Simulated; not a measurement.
# PbS2 (fluorite type): maximally localised Wannier functions

Where do the localised orbitals of PbS2 (fluorite type) sit, how far are they spread, and how do the settings change that? Plan: PBE, anion s p, 4×4×4; PBE, anion s p, 6×6×6; PBE, anion p, 4×4×4; PBE, cation s and anion p, disentangled, 4×4×4; r2SCAN, anion s p, 4×4×4; r2SCAN, anion p, 4×4×4 (level, trial orbitals, Wannier mesh).

Method: plane waves, PAW.

## 1. The structure to begin with

Symmetry: Fm-3m, No. 225, cubic system. The conventional cell has a = 6.730 Å, b = 6.730 Å, c = 6.730 Å, α = 90.00°, β = 90.00°, γ = 90.00°. Pb (site symmetry m-3m) has 8 S at 2.91 Å in its first shell of neighbours. S (site symmetry -43m) has 4 Pb at 2.91 Å in its first shell of neighbours.

Structure file:

```cif
data_structure
_symmetry_space_group_name_H-M 'P 1'
_symmetry_Int_Tables_number 1
_cell_length_a 4.7591
_cell_length_b 4.7591
_cell_length_c 4.7591
_cell_angle_alpha 60.000
_cell_angle_beta 60.000
_cell_angle_gamma 60.000
_cell_volume 76.22
loop_
_atom_site_label
_atom_site_type_symbol
_atom_site_fract_x
_atom_site_fract_y
_atom_site_fract_z
_atom_site_occupancy
Pb1 Pb 0.00000 0.00000 0.00000 1
S1 S 0.25000 0.25000 0.25000 1
S2 S 0.75000 0.75000 0.75000 1
```

The cell was relaxed beforehand with r2SCAN; those runs aren't shown. No run includes spin-orbit coupling, which matters for Pb.

## 2. PBE, anion s p, 4×4×4

Input file input.yaml:

```yaml
crystal:
  lattice:
    - [0.0, 3.3652050277, 3.3652050277]
    - [3.3652050277, 0.0, 3.3652050277]
    - [3.3652050277, 3.3652050277, 0.0]
  atoms:
    - { symbol: Pb, position: [0.0, 0.0, 0.0] }
    - { symbol: S, position: [0.25, 0.25, 0.25] }
    - { symbol: S, position: [0.75, 0.75, 0.75] }
kpoints:
  mp_grid: { grid: [6, 6, 6] }
  band_path:
    path:
      - [[0.0, 0.0, 0.0], [0.5, -1.13560065233e-34, 0.5], [0.625, 0.25, 0.625]]
      - [[0.375, 0.375, 0.75], [0.0, 0.0, 0.0], [0.5, 0.5, 0.5], [0.5, 0.25, 0.75], [0.5, -1.13560065233e-34, 0.5]]
    npoints: 10
hamiltonian:
  xc: pbe
scf:
  occupations: { method: fermi_dirac, width: 0.02 }
  n_extra_bands: 6
output:
  forces: false
  stress: false
  eigenvalues: true
  wannier:
    kmesh: [4, 4, 4]
    projections: [{ species: S, l: s, shell: 3 }, { species: S, l: p, shell: 3 }]
    minimise: true
    write_hr: true
    conv_tol: 1.0e-08
    max_iter: 3000
```

Run with:

```sh
> dft run input.yaml --threads 4 --pin off --max-ram 3686MiB --backend cpu --events-out ev --progress --plain --runs-dir out
```

Output:

```text
Warning: RAYON_NUM_THREADS=4 ignored (pool sized by the plan → 4); use --threads N
scf.n_extra_bands = 6 over 13 filled bands (N_el = 26.0): the run solves 19 bands
Engine: dft, aarch64-unknown-linux-gnu
Pseudopotentials: kind: paw
Pseudopotential: Pb, paw, valence charge 14, recommended cutoff 420 eV (normal), Pb.paw
Pseudopotential: S, paw, valence charge 6, recommended cutoff 420 eV (normal), S.paw
Functional definition: PBE
  parameter kappa = 0.804
  parameter beta = 0.06672455060314922
  exchange = pbe_x(kappa = kappa, mu = beta*pi^2/3)
  correlation = pbe_c(beta = beta)
Crystal: 3 atoms, lattice volume = 76.219 Å³
Basis set: ecut = 420 eV, 1459 PW (Γ)
Bands: 19, of which v1, the nominal top of the filled ones, is band 13 counted from 1 (12 counted from 0)
Symmetry: 48 space group operations
Space group: Fm-3m (ITA 225), of the structure as read, at distance tolerance 4.2e-5 Å
k-points: 16 of 216
Non-local potential: Pb, projectors of the file, l = 0: 2, l = 1: 2, l = 2: 2, l = 3: 2
Non-local potential: S, projectors of the file, l = 0: 2, l = 1: 2, l = 2: 2
PAW form: soft (Blöchl's): semilocal exchange-correlation on the pseudo side does not see the compensation charge
PAW one-centre angular grid: Pb, 590 points (default); XC on 64 Gauss nodes
PAW one-centre angular grid: S, 110 points (default); XC on 64 Gauss nodes
Initial density: superposition of atomic densities (neutral atoms: chi_scale 0, normalization atom), corrected by the library's trained network
Initial wavefunctions: pseudopotential atomic-orbital guess
Functional: x = pbe(κ = 0.804, μ = 0.2195149727645171), c = pbe(β = 0.06672455060314922)
SCF iter   1: F=—  HF=-13709.655204 eV  |F-HF|=—  |Δ(HF+E_count)|=         —  Δρ=2.55e-3  dr2=2.68e-3  ethr=1.77e-3  ⟨swp⟩=7.5  Hψ=1733  notcnv=0
preconditioner: auto → LDOS  [insulator: Δε(μ)=0.046 eV  Ē_g=14.423 eV  σ=0.020 eV  W_gap=0.51  n_scr=14 (ndim 8)  ℏωp=21.7 eV  f_vac=0.053  D(μ)=4.95/eV (n_scr^D=58)  ε∞_Penn≈3.3  β→1.0]
SCF iter   2: F=—  HF=-13709.654163 eV  |F-HF|=—  |Δ(HF+E_count)|=   1.04e-3  Δρ=8.00e-4  dr2=2.83e-4  ethr=1.03e-5  ⟨swp⟩=2.1  Hψ=720  notcnv=0  defer=17
SCF iter   3: F=—  HF=-13709.654185 eV  |F-HF|=—  |Δ(HF+E_count)|=   2.23e-5  Δρ=3.75e-4  dr2=1.22e-4  ethr=1.09e-6  ⟨swp⟩=2.1  Hψ=551  notcnv=0  defer=17
SCF iter   4: F=—  HF=-13709.654127 eV  |F-HF|=—  |Δ(HF+E_count)|=   5.75e-5  Δρ=5.24e-5  dr2=3.02e-6  ethr=4.69e-7  ⟨swp⟩=2.0  Hψ=435  notcnv=0  defer=17
SCF iter   5: F=—  HF=-13709.654125 eV  |F-HF|=—  |Δ(HF+E_count)|=   2.49e-6  Δρ=6.40e-6  dr2=2.27e-8  ethr=1.16e-8  ⟨swp⟩=2.2  Hψ=415  notcnv=0  defer=17
SCF iter   6: F=-13709.654125 eV  HF=-13709.654125 eV  |F-HF|=5.42e-10  |Δ(HF+E_count)|=   3.70e-8  Δρ=9.04e-7  dr2=4.98e-10  ethr=8.73e-11  ⟨swp⟩=5.4  Hψ=1274  notcnv=0
SCF 1 converged in 6 iterations: F = -13709.654125 eV  dr2 = 4.98e-10
NSCF: frozen V_eff on 62 k-points
NSCF: frozen V_eff on 11 k-points
the Wannier pass solved 11 of the 64 points of its mesh, and has the states at the others by symmetry: states obtained by the crystal's operations at points that were solved too leave a residual of 1.87e-13 eV (read by the count's bands and the next), within 6.67e-6 eV
NSCF: frozen V_eff on 11 k-points
the Wannier pass solved 11 of the 64 points of its mesh, and has the states at the others by symmetry: states obtained by the crystal's operations at points that were solved too leave a residual of 2.67e-13 eV (read by the count's bands and the next), within 6.67e-6 eV
SCF converged after 6 iterations
Free energy (F): -13709.654125 eV
Harris-Foulkes:  -13709.654125 eV  (|F-HF|=5.42e-10)
Internal energy: -13709.647467 eV  (E = F + TS)
E sigma→0 (E₀):  -13709.650796 eV
Entropy (-TS):   -0.006658 eV (-2.219 meV/atom)
Fermi energy:    6.226099 eV
--- Per-component energies (eV) ---
  E_band       = -78.699145
  E_kinetic    = 497.782119
  E_local      = -1484.921636  (includes V_loc(G=0)·N_el)
  E_nonlocal   = 408.631119
  E_hartree    = 574.226457
  E_xc         = -412.302909
  E_vxc        = -303.721527  (∫ρ·V_xc dr)
  E_paw        = -11606.444571  (= ΣΔE_a)
  E_vpaw       = -344.921960  (= ΣTr[D̂ρ^β])
  E_aug_tail   = 0.000052  (compensation charges beyond the density's cutoff)
  E_ewald      = -1686.618098
  E_smearing   = -0.006658  (= −TS)
  E_closure    = -0.000000  (closes the sum)
  Σ components = -13709.654125   (vs F -13709.654125, Δ=0.00e0)
--- Band table (eV; the first three rows and the last of 16) ---
  k-point 0: bands = ["-9.8670", "-9.8670", "-9.8670", "-9.8139", "-9.8139", "-7.0904", "-4.3988", "1.5419", "4.0370", "4.0370", "4.0370", "5.1900", "5.1900", "5.1900", "9.0273", "9.0273", "9.0273", "13.3021", "13.3021"]
  k-point 1: bands = ["-9.8801", "-9.8630", "-9.8630", "-9.8136", "-9.8136", "-6.9035", "-4.4944", "0.8182", "3.7784", "3.9147", "3.9147", "5.0791", "5.0791", "6.0870", "9.4262", "9.4262", "9.4372", "13.7913", "13.7913"]
  k-point 2: bands = ["-9.9088", "-9.8563", "-9.8563", "-9.8118", "-9.8118", "-6.3628", "-4.8741", "-0.2517", "3.7198", "3.7198", "3.7656", "4.8347", "4.8347", "6.7574", "10.4188", "10.4188", "11.0548", "14.7810", "14.9006"]
  k-point 15: bands = ["-9.9258", "-9.8670", "-9.8350", "-9.8204", "-9.8076", "-5.5663", "-5.0562", "-1.8979", "2.0797", "3.0953", "4.9907", "5.7371", "6.4798", "6.6310", "10.9574", "11.2568", "12.0920", "14.0919", "15.1865"]
Wannier search: line search 1 of at most 3000: gauge-dependent spread (as the search counts it) 4.0368742 Å², largest recent change 4.0e-1 Å² and fall left 8.3e-4 Å² against conv_tol 1.0e-8 Å², 0 stops escaped
```

Wall time 2.2 s (4 threads of Arm Neoverse V1, shared host); peak memory 0.33 GiB.

wannier.win, as written (k points left out):

```
! dft wannier90 interface
! projections by site (counted from 0) and shell: 1 3S, 2 3S, 1 3P, 2 3P
! states of the run's bands (counted from 1): 6-7, 9-14
! their least projectability: 0.4761
num_bands = 8
num_wann  = 8
num_iter  = 2000
conv_tol = 1e-8
conv_window = 5
guiding_centres = true
write_hr = true

begin unit_cell_cart
Ang
  0.0  3.3652050277  3.3652050277
  3.3652050277  0.0  3.3652050277
  3.3652050277  3.3652050277  0.0
end unit_cell_cart

begin atoms_frac
Pb  0.0  0.0  0.0
S  0.25  0.25  0.25
S  0.75  0.75  0.75
end atoms_frac

mp_grid = 4 4 4
```

wannier.win names the bands that the functions span: 6-7, 9-14 (counted from 1; 13 are filled by count, though the bands overlap).

The head of wannier.spreads.toml:

```toml
omega_i_ang2 = 14.919891990100723
omega_d_ang2 = 0.02443020230617085
omega_od_ang2 = 1.588983935189897
omega_total_ang2 = 16.53330612759679
least_projectability = 0.47605566858630305
b_vectors_match_mmn = true
n_iter = 27
converged = true
rejected_fitted_steps = 0
```

The functions (centres in Å, on-site energies from the highest level of the last filled band):

| n | x | y | z | spread (Å²) | on-site (eV) | nearest atoms | distance (Å) |
| --- | --- | --- | --- | --- | --- | --- | --- |
| 1 | 1.339 | 1.339 | 1.339 | 2.067 | -4.336 | S2 | 0.59 |
| 2 | 5.391 | 4.705 | 4.705 | 2.067 | -4.336 | S3 | 0.59 |
| 3 | 2.026 | 1.339 | 2.026 | 2.067 | -4.336 | S2 | 0.59 |
| 4 | 1.339 | 2.026 | 2.026 | 2.067 | -4.336 | S2 | 0.59 |
| 5 | 2.026 | 2.026 | 1.339 | 2.067 | -4.336 | S2 | 0.59 |
| 6 | 5.391 | 5.391 | 5.391 | 2.067 | -4.336 | S3 | 0.59 |
| 7 | 4.705 | 4.705 | 5.391 | 2.067 | -4.336 | S3 | 0.59 |
| 8 | 4.705 | 5.391 | 4.705 | 2.067 | -4.336 | S3 | 0.59 |

The largest hoppings ⟨m, 0|H|n, R⟩, one of each Hermitian pair (signs follow the phases of the functions):

| m | n | R | distance (Å) | t (eV) |
| --- | --- | --- | --- | --- |
| 4 | 5 | 0 0 0 | 0.97 | 2.538 |
| 2 | 7 | 0 0 0 | 0.97 | 2.538 |
| 2 | 8 | 0 0 0 | 0.97 | -2.538 |
| 7 | 8 | 0 0 0 | 0.97 | 2.538 |
| 3 | 5 | 0 0 0 | 0.97 | -2.538 |
| 1 | 5 | 0 0 0 | 0.97 | -2.538 |
| 3 | 4 | 0 0 0 | 0.97 | 2.538 |
| 1 | 4 | 0 0 0 | 0.97 | 2.538 |
| 2 | 6 | 0 0 0 | 0.97 | -2.538 |
| 6 | 7 | 0 0 0 | 0.97 | 2.538 |
| 6 | 8 | 0 0 0 | 0.97 | -2.538 |
| 1 | 3 | 0 0 0 | 0.97 | -2.538 |
| 8 | 3 | 1 -1 1 | 4.64 | 0.517 |
| 4 | 2 | 1 -1 -1 | 4.64 | -0.517 |

Interpolated bands at the corners of the path, eV from the highest level of the last filled band:

| point | e1 | e2 | e3 | e4 | e5 | e6 | e7 | e8 |
| --- | --- | --- | --- | --- | --- | --- | --- | --- |
| Γ | -13.59 | -10.90 | -2.46 | -2.46 | -2.46 | -1.31 | -1.31 | -1.31 |
| X | -12.29 | -11.26 | -4.21 | -4.21 | -1.26 | -0.06 | -0.06 | 0.18 |
| U | -12.04 | -11.64 | -3.98 | -3.88 | -1.21 | -0.65 | -0.55 | 0.08 |
| K | -12.04 | -11.64 | -3.98 | -3.88 | -1.21 | -0.65 | -0.55 | 0.08 |
| Γ | -13.59 | -10.90 | -2.46 | -2.46 | -2.46 | -1.31 | -1.31 | -1.31 |
| L | -12.13 | -12.04 | -2.86 | -2.86 | -2.72 | -1.79 | -1.79 | 0.48 |
| W | -11.82 | -11.82 | -4.49 | -2.54 | -2.54 | -0.59 | 0.00 | 0.11 |
| X | -12.29 | -11.26 | -4.21 | -4.21 | -1.26 | -0.06 | -0.06 | 0.18 |

Along the path each interpolated band stays within 0.01, 0.01, 0.02, 0.04, 0.04, 0.07, 0.03, 0.05 eV of the nearest computed level, from the lowest band up.

## 3. PBE, anion s p, 6×6×6

Edit input.yaml of step 2 so:

```diff
@@ -26,3 +26,3 @@
   wannier:
-    kmesh: [4, 4, 4]
+    kmesh: [6, 6, 6]
     projections: [{ species: S, l: s, shell: 3 }, { species: S, l: p, shell: 3 }]
```

Run with:

```sh
> dft run input.yaml --threads 4 --pin off --max-ram 3686MiB --backend cpu --events-out ev --progress --plain --runs-dir out
```

Output, shortened:

```text
Warning: RAYON_NUM_THREADS=4 ignored (pool sized by the plan → 4); use --threads N
scf.n_extra_bands = 6 over 13 filled bands (N_el = 26.0): the run solves 19 bands
[...]
[... 4 set-up lines as earlier in the session ...]
[...]
Crystal: 3 atoms, lattice volume = 76.219 Å³
Basis set: ecut = 420 eV, 1459 PW (Γ)
Bands: 19, of which v1, the nominal top of the filled ones, is band 13 counted from 1 (12 counted from 0)
[...]
WARN: eigensolver did not converge in 3 slots of this pass, the one above among them; of largest residual over every band (k=15): 1 band(s) unlocked (lowest unlocked band 18, counted from 0; max residual 9.59e-6 eV among the unlocked bands, 9.59e-6 eV over every band); of lowest unlocked [...]
SCF converged after 6 iterations
Free energy (F): -13709.654125 eV
[...]
E sigma→0 (E₀):  -13709.650796 eV
Entropy (-TS):   -0.006658 eV (-2.219 meV/atom)
Fermi energy:    6.226099 eV
[...]
--- Band table (eV; the first three rows and the last of 16) ---
  k-point 0: bands = ["-9.8670", "-9.8670", "-9.8670", "-9.8139", "-9.8139", "-7.0904", "-4.3988", "1.5419", "4.0370", "4.0370", "4.0370", "5.1900", "5.1900", "5.1900", "9.0273", "9.0273", "9.0273", "13.3021", "13.3021"]
[...]
Wannier search: line search 1 of at most 3000: gauge-dependent spread (as the search counts it) 4.1564466 Å², largest recent change 4.8e-1 Å² and fall left 7.5e-4 Å² against conv_tol 1.0e-8 Å², 0 stops escaped
```

Wall time 3.5 s (4 threads of Arm Neoverse V1, shared host); peak memory 0.4 GiB.

The eigensolver's warning concerns residuals under 0.0001 eV, too small to move the results.

wannier.win names the bands that the functions span: 6-7, 9-14 (counted from 1; 13 are filled by count, though the bands overlap).

The head of wannier.spreads.toml:

```toml
omega_i_ang2 = 16.470487450980727
omega_d_ang2 = 0.01607690117164032
omega_od_ang2 = 1.4490081712763578
omega_total_ang2 = 17.935572523428725
least_projectability = 0.47436783612997735
b_vectors_match_mmn = true
n_iter = 21
converged = true
rejected_fitted_steps = 0
```

The functions (centres in Å, on-site energies from the highest level of the last filled band):

| n | x | y | z | spread (Å²) | on-site (eV) | nearest atoms | distance (Å) |
| --- | --- | --- | --- | --- | --- | --- | --- |
| 1 | 2.030 | 2.030 | 1.335 | 2.242 | -4.336 | S2 | 0.60 |
| 2 | 4.700 | 5.396 | 4.700 | 2.242 | -4.336 | S3 | 0.60 |
| 3 | 1.335 | 2.030 | 2.030 | 2.242 | -4.336 | S2 | 0.60 |
| 4 | 1.335 | 1.335 | 1.335 | 2.242 | -4.336 | S2 | 0.60 |
| 5 | 2.030 | 1.335 | 2.030 | 2.242 | -4.336 | S2 | 0.60 |
| 6 | 5.396 | 5.396 | 5.396 | 2.242 | -4.336 | S3 | 0.60 |
| 7 | 5.396 | 4.700 | 4.700 | 2.242 | -4.336 | S3 | 0.60 |
| 8 | 4.700 | 4.700 | 5.396 | 2.242 | -4.336 | S3 | 0.60 |

Along the path each interpolated band stays within 0.00, 0.00, 0.01, 0.00, 0.01, 0.01, 0.01, 0.01 eV of the nearest computed level, from the lowest band up.

## 4. PBE, anion p, 4×4×4

Edit input.yaml of step 3 so:

```diff
@@ -26,4 +26,4 @@
   wannier:
-    kmesh: [6, 6, 6]
-    projections: [{ species: S, l: s, shell: 3 }, { species: S, l: p, shell: 3 }]
+    kmesh: [4, 4, 4]
+    projections: [{ species: S, l: p, shell: 3 }]
     minimise: true
@@ -32 +32,5 @@
     max_iter: 3000
+  write_density: true
+  write_potential: true
+  elf: true
+  volumetric_format: npy
```

Run with:

```sh
> dft run input.yaml --threads 4 --pin off --max-ram 3686MiB --backend cpu --events-out ev --progress --plain --runs-dir out
```

Output:

```text
Warning: RAYON_NUM_THREADS=4 ignored (pool sized by the plan → 4); use --threads N
scf.n_extra_bands = 6 over 13 filled bands (N_el = 26.0): the run solves 19 bands
[... 9 set-up lines as earlier in the session ...]
Crystal: 3 atoms, lattice volume = 76.219 Å³
Basis set: ecut = 420 eV, 1459 PW (Γ)
Bands: 19, of which v1, the nominal top of the filled ones, is band 13 counted from 1 (12 counted from 0)
[... 2 set-up lines as earlier in the session ...]
k-points: 16 of 216
[... 8 set-up lines as earlier in the session ...]
SCF iter   1: F=—  HF=-13709.655204 eV  |F-HF|=—  |Δ(HF+E_count)|=         —  Δρ=2.55e-3  dr2=2.68e-3  ethr=1.77e-3  ⟨swp⟩=7.5  Hψ=1733  notcnv=0
preconditioner: auto → LDOS  [insulator: Δε(μ)=0.046 eV  Ē_g=14.423 eV  σ=0.020 eV  W_gap=0.51  n_scr=14 (ndim 8)  ℏωp=21.7 eV  f_vac=0.053  D(μ)=4.95/eV (n_scr^D=58)  ε∞_Penn≈3.3  β→1.0]
SCF iter   2: F=—  HF=-13709.654163 eV  |F-HF|=—  |Δ(HF+E_count)|=   1.04e-3  Δρ=8.00e-4  dr2=2.83e-4  ethr=1.03e-5  ⟨swp⟩=2.1  Hψ=720  notcnv=0  defer=17
SCF iter   3: F=—  HF=-13709.654185 eV  |F-HF|=—  |Δ(HF+E_count)|=   2.23e-5  Δρ=3.75e-4  dr2=1.22e-4  ethr=1.09e-6  ⟨swp⟩=2.1  Hψ=551  notcnv=0  defer=17
SCF iter   4: F=—  HF=-13709.654127 eV  |F-HF|=—  |Δ(HF+E_count)|=   5.75e-5  Δρ=5.24e-5  dr2=3.02e-6  ethr=4.69e-7  ⟨swp⟩=2.0  Hψ=435  notcnv=0  defer=17
SCF iter   5: F=—  HF=-13709.654125 eV  |F-HF|=—  |Δ(HF+E_count)|=   2.49e-6  Δρ=6.40e-6  dr2=2.27e-8  ethr=1.16e-8  ⟨swp⟩=2.2  Hψ=415  notcnv=0  defer=17
SCF iter   6: F=-13709.654125 eV  HF=-13709.654125 eV  |F-HF|=5.42e-10  |Δ(HF+E_count)|=   3.70e-8  Δρ=9.04e-7  dr2=4.98e-10  ethr=8.73e-11  ⟨swp⟩=5.4  Hψ=1274  notcnv=0
SCF 1 converged in 6 iterations: F = -13709.654125 eV  dr2 = 4.98e-10
NSCF: frozen V_eff on 62 k-points
NSCF: frozen V_eff on 11 k-points
the Wannier pass solved 11 of the 64 points of its mesh, and has the states at the others by symmetry: states obtained by the crystal's operations at points that were solved too leave a residual of 1.87e-13 eV (read by the count's bands and the next), within 6.67e-6 eV
NSCF: frozen V_eff on 11 k-points
the Wannier pass solved 11 of the 64 points of its mesh, and has the states at the others by symmetry: states obtained by the crystal's operations at points that were solved too leave a residual of 2.42e-13 eV (read by the count's bands and the next), within 6.67e-6 eV
SCF converged after 6 iterations
Free energy (F): -13709.654125 eV
Harris-Foulkes:  -13709.654125 eV  (|F-HF|=5.42e-10)
Internal energy: -13709.647467 eV  (E = F + TS)
E sigma→0 (E₀):  -13709.650796 eV
Entropy (-TS):   -0.006658 eV (-2.219 meV/atom)
Fermi energy:    6.226099 eV
--- Per-component energies (eV) ---
  E_band       = -78.699145
  E_kinetic    = 497.782119
  E_local      = -1484.921636  (includes V_loc(G=0)·N_el)
  E_nonlocal   = 408.631119
  E_hartree    = 574.226457
  E_xc         = -412.302909
  E_vxc        = -303.721527  (∫ρ·V_xc dr)
  E_paw        = -11606.444571  (= ΣΔE_a)
  E_vpaw       = -344.921960  (= ΣTr[D̂ρ^β])
  E_aug_tail   = 0.000052  (compensation charges beyond the density's cutoff)
  E_ewald      = -1686.618098
  E_smearing   = -0.006658  (= −TS)
  E_closure    = -0.000000  (closes the sum)
  Σ components = -13709.654125   (vs F -13709.654125, Δ=0.00e0)
--- Band table (eV; the first three rows and the last of 16) ---
  k-point 0: bands = ["-9.8670", "-9.8670", "-9.8670", "-9.8139", "-9.8139", "-7.0904", "-4.3988", "1.5419", "4.0370", "4.0370", "4.0370", "5.1900", "5.1900", "5.1900", "9.0273", "9.0273", "9.0273", "13.3021", "13.3021"]
  k-point 1: bands = ["-9.8801", "-9.8630", "-9.8630", "-9.8136", "-9.8136", "-6.9035", "-4.4944", "0.8182", "3.7784", "3.9147", "3.9147", "5.0791", "5.0791", "6.0870", "9.4262", "9.4262", "9.4372", "13.7913", "13.7913"]
  k-point 2: bands = ["-9.9088", "-9.8563", "-9.8563", "-9.8118", "-9.8118", "-6.3628", "-4.8741", "-0.2517", "3.7198", "3.7198", "3.7656", "4.8347", "4.8347", "6.7574", "10.4188", "10.4188", "11.0548", "14.7810", "14.9006"]
  k-point 15: bands = ["-9.9258", "-9.8670", "-9.8350", "-9.8204", "-9.8076", "-5.5663", "-5.0562", "-1.8979", "2.0797", "3.0953", "4.9907", "5.7371", "6.4798", "6.6310", "10.9574", "11.2568", "12.0920", "14.0919", "15.1865"]
Wannier search: line search 1 of at most 3000: gauge-dependent spread (as the search counts it) 0.9725200 Å², largest recent change 2.3e-2 Å² and fall left 4.7e-6 Å² against conv_tol 1.0e-8 Å², 0 stops escaped
```

Run time: 2.1 s. Hardware: 4 threads of Arm Neoverse V1, shared host; peak memory 0.33 GiB.

wannier.win names the bands that the functions span: 9-14 (counted from 1; 13 are filled by count, though the bands overlap).

The head of wannier.spreads.toml:

```toml
omega_i_ang2 = 15.359124181403232
omega_d_ang2 = 0.019145668521865708
omega_od_ang2 = 0.640821680321977
omega_total_ang2 = 16.019091530247074
least_projectability = 0.47605566862875054
b_vectors_match_mmn = true
n_iter = 28
converged = true
rejected_fitted_steps = 1
```

The functions (centres in Å, on-site energies from the highest level of the last filled band):

| n | x | y | z | spread (Å²) | on-site (eV) | nearest atoms | distance (Å) |
| --- | --- | --- | --- | --- | --- | --- | --- |
| 1 | 1.605 | 1.833 | 1.761 | 2.670 | -1.784 | S2 | 0.19 |
| 2 | 1.603 | 1.603 | 1.533 | 2.669 | -1.785 | S2 | 0.19 |
| 3 | 1.833 | 1.605 | 1.761 | 2.670 | -1.784 | S2 | 0.19 |
| 4 | 4.968 | 4.968 | 5.197 | 2.669 | -1.785 | S3 | 0.19 |
| 5 | 4.970 | 5.198 | 4.969 | 2.670 | -1.784 | S3 | 0.19 |
| 6 | 5.198 | 4.970 | 4.969 | 2.670 | -1.784 | S3 | 0.19 |

The largest hoppings ⟨m, 0|H|n, R⟩, one of each Hermitian pair (signs follow the phases of the functions):

| m | n | R | distance (Å) | t (eV) |
| --- | --- | --- | --- | --- |
| 5 | 3 | 1 -1 1 | 5.48 | 0.540 |
| 1 | 6 | 1 -1 -1 | 5.48 | -0.540 |
| 6 | 1 | 0 0 1 | 3.22 | 0.378 |
| 5 | 3 | 0 0 1 | 3.22 | -0.378 |
| 5 | 1 | 1 1 0 | 3.52 | 0.345 |
| 6 | 3 | 1 1 0 | 3.52 | -0.345 |
| 6 | 2 | 1 0 1 | 3.37 | 0.337 |
| 4 | 1 | 1 0 0 | 3.37 | 0.337 |
| 5 | 2 | 0 1 1 | 3.37 | 0.337 |
| 4 | 3 | 0 1 0 | 3.37 | -0.337 |
| 3 | 2 | 0 1 0 | 4.44 | 0.336 |
| 4 | 5 | 0 1 -1 | 4.44 | -0.336 |
| 4 | 6 | 1 0 -1 | 4.44 | -0.336 |
| 1 | 2 | 1 0 0 | 4.44 | -0.336 |

Interpolated bands at the corners of the path, eV from the highest level of the last filled band:

| point | e1 | e2 | e3 | e4 | e5 | e6 |
| --- | --- | --- | --- | --- | --- | --- |
| Γ | -2.46 | -2.46 | -2.46 | -1.31 | -1.31 | -1.31 |
| X | -4.21 | -4.21 | -1.26 | -0.06 | -0.06 | 0.18 |
| U | -3.99 | -3.87 | -1.20 | -0.65 | -0.56 | 0.08 |
| K | -3.97 | -3.91 | -1.19 | -0.67 | -0.52 | 0.07 |
| Γ | -2.46 | -2.46 | -2.46 | -1.31 | -1.31 | -1.31 |
| L | -2.86 | -2.86 | -2.72 | -1.79 | -1.79 | 0.48 |
| W | -4.49 | -2.54 | -2.54 | -0.59 | 0.00 | 0.11 |
| X | -4.21 | -4.21 | -1.26 | -0.06 | -0.06 | 0.18 |

Along the path each interpolated band stays within 0.02, 0.02, 0.04, 0.08, 0.05, 0.05 eV of the nearest computed level, from the lowest band up.

(Part 1 of 2 ends here.)
